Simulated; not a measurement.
## C2H7BOTe, SMILES BC([TeH])OC: energies of removing a hydrogen, step by step

With the DFT code, driven from Python.

The script reads `c2h7bote.xyz`:
```text
12

B    -0.28360    1.51260    1.02380
C    -0.19200    0.13570    0.31030
Te    0.24980   -1.33570    1.79390
O     0.92830    0.22600   -0.64350
C     0.65140   -0.74130   -1.68050
H    -0.17390    1.69830    2.17510
H    -0.57990    2.50770    0.36670
H    -1.14010   -0.08020   -0.15030
H    -1.23170   -1.02860    2.63970
H     1.53010   -0.71830   -2.31650
H     0.54630   -1.76440   -1.23320
H    -0.22770   -0.46690   -2.25150
```

Notebook, run cell by cell (the value of a cell's last expression is shown):

In [1]:
```python
import dft
```

In [2]:
```python
BASIS_SET = 'def2-SVP'
METHOD = 'mp2'
```

In [3]:
```python
def total_energy(molecule, charge=0, unpaired=0):
    calc = (
        molecule.calculation()
        .basis(gaussian=BASIS_SET)  # atom-centred Gaussian functions
        .correlation(METHOD)
        .accuracy('medium')  # preset for grids and thresholds
        .scf(lower_state_search='standard')
    )
    if charge:
        calc = calc.charge(charge)
    if unpaired:
        calc = calc.spin('collinear', total=unpaired)
    report = calc.run(threads=1).report
    if report['published_state_doubts']:
        print('  doubts:', report['published_state_doubts'])
    return report['free_energy_ev']

def without(molecule, index):
    rest = dft.Crystal.molecule()
    for i, site in enumerate(molecule.cartesian_sites):
        if i != index:
            rest = rest.atom(site.symbol, site.position_ang)
    return rest
```

In [4]:
```python
molecule = dft.Crystal.molecule_from_extxyz('c2h7bote.xyz')

whole = total_energy(molecule, 0)
hydrogen = total_energy(dft.Crystal.molecule().atom('H', (0, 0, 0)), 0, 1)
print(f'E(molecule) = {whole:.5f} eV, E(H) = {hydrogen:.5f} eV')
for index in [6, 7, 8]:
    radical = total_energy(without(molecule, index), 0, 1)
    print(f'H{index}: homolysis {23.060548 * (radical + hydrogen - whole):.1f} kcal/mol')
    anion = total_energy(without(molecule, index), -1)
    print(f'H{index}: loss of a proton {23.060548 * (anion - whole):.1f} kcal/mol')
```
```text
E(molecule) = -12158.01796 eV, E(H) = -13.58606 eV
H6: homolysis 101.9 kcal/mol
H6: loss of a proton 428.0 kcal/mol
H7: homolysis 97.5 kcal/mol
H7: loss of a proton 379.8 kcal/mol
H8: homolysis 60.4 kcal/mol
H8: loss of a proton 340.7 kcal/mol
```

Caveats:
- The settings weren't tested for convergence.
- The geometry is a force-field or estimated start, not a minimum of this method, and the basis set is short of its limit. All parts are taken at fixed geometry, without zero-point energy.
- def2 sets replace the cores of elements past krypton by effective core potentials.
- The spin-orbit lowering of heavy atoms is left out.
- Anions want diffuse functions, which this basis lacks.
- Finished in 32 s on 1 thread of Intel(R) Xeon(R) Platinum 8375C CPU @ 2.90GHz (Ice Lake), on a shared host, peak memory 0.4 GiB.
